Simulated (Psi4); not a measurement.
**TiF4 (SMILES [F][Ti]([F])([F])[F]): HF/def2-SVP**

Aim: the energy change on altering one bond length of TiF4 at HF/def2-SVP, from 2 runs. 

The calculation is run with Psi4 1.11.

2 further runs of the same task are left out: 2 set aside as unsound or not needed.

### 1 Starting point

The species is TiF4 (5 atoms), meant as a singlet with charge 0. As SMILES, `[F][Ti]([F])([F])[F]`. The shape is that of a PBE0-D4/def2-TZVP optimisation.

Bond lengths: F1–Ti2 1.740 Å, Ti2–F3 1.740 Å, Ti2–F4 1.740 Å, Ti2–F5 1.740 Å. Angles: F1–Ti2–F3 109.5°, F1–Ti2–F4 109.5°, F1–Ti2–F5 109.5°, F3–Ti2–F4 109.5°, F3–Ti2–F5 109.5°, F4–Ti2–F5 109.5°.

### 2 Energy and forces at HF/def2-SVP

Contents of job.in:

```
memory 1.6 GB

molecule m {
  0 1
  F
  Ti 1 1.739525
  F 2 1.739531 1 109.46771
  F 2 1.739519 1 109.47046 3 -120.00217
  F 2 1.739518 4 109.4615 1 119.9992
  symmetry c1
  no_reorient
  no_com
}

set globals {
  basis         def2-SVP
  puream        true
  e_convergence 1e-09
  d_convergence 1e-08
  scf_type      pk
}

gradient('scf')
print_variables()
```

Started as:

```console
$ psi4 -i job.in -o job.out -n 1
```

job.out:

```text
[...]
  Running in c1 symmetry.
[...]
  Nuclear repulsion =  331.469194435593749
[...]
  Multiplicity = 1
[...]
  Nalpha       = 29
  Nbeta        = 29
[...]
    Number of basis functions: 87
[...]
   @RHF iter   1: -1245.63177471303220   -1.82924e+00   1.04127e-02 DIIS/ADIIS
[...]
   @RHF iter  11: -1245.97989672957760   -2.95586e-12   4.35683e-09 DIIS
[...]
    Orbital Energies [Eh]
    ---------------------
    Doubly Occupied:
       1A   -183.654840     2A    -26.321504     3A    -26.321479
       4A    -26.321477     5A    -26.321477     6A    -21.827521
       7A    -18.201230     8A    -18.201230     9A    -18.201230
      10A     -3.168292    11A     -2.094693    12A     -2.094689
      13A     -2.094688    14A     -1.572035    15A     -1.552272
      16A     -1.552269    17A     -1.552265    18A     -0.728721
      19A     -0.728719    20A     -0.728711    21A     -0.716063
      22A     -0.716053    23A     -0.702632    24A     -0.681948
      25A     -0.681946    26A     -0.681945    27A     -0.663947
      28A     -0.663944    29A     -0.663943
[...]
  @RHF Final Energy: -1245.97989672957760
   => Energetics <=
    Nuclear Repulsion Energy =            331.4691944355937494
    One-Electron Energy =               -2376.0746547352637208
    Two-Electron Energy =                 798.6255635700922539
    Total Energy =                      -1245.9798967295778311
[...]
 Multipole Moments:
 ------------------------------------------------------------------------------------
     Multipole            Electronic (a.u.)      Nuclear  (a.u.)        Total (a.u.)
 ------------------------------------------------------------------------------------
 L = 1.  Multiply by 2.5417464519 to convert [e a0] to [Debye]
 Dipole X            :          0.0001402           -0.0000253            0.0001148
 Dipole Y            :         -0.0001728            0.0000352           -0.0001376
 Dipole Z            :         -0.0000036            0.0000014           -0.0000022
 Magnitude           :                                                    0.0001792
[...]
  -Total Gradient:
     Atom            X                  Y                   Z
    ------   -----------------  -----------------  -----------------
       1       -0.000003049794    -0.000002186194    -0.017458972353
       2        0.000009021301    -0.000005773308     0.000000770993
       3       -0.000001303327    -0.016464010479     0.005815370376
       4       -0.014250066515     0.008235714127     0.005819749764
       5        0.014245398336     0.008236255853     0.005823081217
[...]
```

Run time: 13 s. Hardware: 1 thread of AMD EPYC, shared host; peak memory 0.31 GiB.

### 3 The distorted shape: the energy at HF/def2-SVP

Contents of calc.dat:

```
memory 1.6 GB

molecule {
  0 1
  F      0.239186    -0.576604     1.734033
  Ti     0.064126     0.180126     0.177543
  F     -1.185994     1.387126     0.257043
  F     -0.427660    -1.200750    -1.183680
  F      1.566876     0.930466    -0.274847
  symmetry c1
  no_reorient
  no_com
}

set basis def2-SVP
set puream true
set e_convergence 1e-09
set d_convergence 1e-08
set scf_type pk

e_tot = energy('hf')
```

Started as:

```console
$ psi4 -n 1 calc.dat calc.out
```

calc.out:

```text
[...]
  Running in c1 symmetry.
[...]
  Nuclear repulsion =  320.404965506897270
[...]
  Multiplicity = 1
[...]
  Nalpha       = 29
  Nbeta        = 29
[...]
    Number of basis functions: 87
[...]
   @RHF iter   1: -1245.56217766976579   -1.93568e+00   1.06451e-02 ADIIS/DIIS
[...]
   @RHF iter  14: -1245.94594217671943   -2.04636e-12   2.25324e-09 DIIS
[...]
    Orbital Energies [Eh]
    ---------------------
    Doubly Occupied:
       1A   -183.709278     2A    -26.344251     3A    -26.344232
       4A    -26.344231     5A    -26.257944     6A    -21.876952
       7A    -18.251271     8A    -18.251268     9A    -18.251268
      10A     -3.201972    11A     -2.128713    12A     -2.128709
      13A     -2.109837    14A     -1.587297    15A     -1.572725
      16A     -1.572723    17A     -1.482318    18A     -0.746857
      19A     -0.746855    20A     -0.732148    21A     -0.723956
      22A     -0.723950    23A     -0.706613    24A     -0.692875
      25A     -0.692873    26A     -0.683420    27A     -0.625403
      28A     -0.606765    29A     -0.606764
[...]
  @RHF Final Energy: -1245.94594217671943
   => Energetics <=
    Nuclear Repulsion Energy =            320.4049655068972697
    One-Electron Energy =               -2353.2948795798988613
    Two-Electron Energy =                 786.9439718962821644
    Total Energy =                      -1245.9459421767194272
[...]
 Multipole Moments:
 ------------------------------------------------------------------------------------
     Multipole            Electronic (a.u.)      Nuclear  (a.u.)        Total (a.u.)
 ------------------------------------------------------------------------------------
 L = 1.  Multiply by 2.5417464519 to convert [e a0] to [Debye]
 Dipole X            :         -5.7841856            5.9383585            0.1541729
 Dipole Y            :        -16.2435638           16.6766705            0.4331067
 Dipole Z            :        -16.0116404           16.4385140            0.4268736
 Magnitude           :                                                    0.6273531
[...]
```

Run time: 6.3 s. Hardware: 1 thread of AMD EPYC, shared host; peak memory 0.31 GiB.

### 4 Results

Level: HF/def2-SVP.

| quantity | value |
| --- | --- |
| first shape: total energy | -1245.97990 Eh |
| first shape: dipole moment | 0.00 D |
| first shape: HOMO energy | -18.07 eV |
| first shape: LUMO energy | 0.74 eV |
| first shape: HOMO–LUMO gap | 18.81 eV |
| first shape: largest force on an atom | 0.898 eV/Å |
| distorted shape: total energy | -1245.94594 Eh |
| distorted shape: dipole moment | 1.59 D |
| distorted shape: HOMO energy | -16.51 eV |
| distorted shape: LUMO energy | -0.29 eV |
| distorted shape: HOMO–LUMO gap | 16.22 eV |
| energy change with the Ti2–F4 bond stretched from 1.740 to 2.000 Å | 0.924 eV |

In words: With the Ti2–F4 bond stretched from 1.740 to 2.000 Å the energy rises by 0.92 eV (89.1 kJ/mol). The first shape isn't relaxed at this level, so the change isn't measured from a minimum. The largest force (first shape) is 0.90 eV/Å: the shape isn't a stationary point for this species at this level.
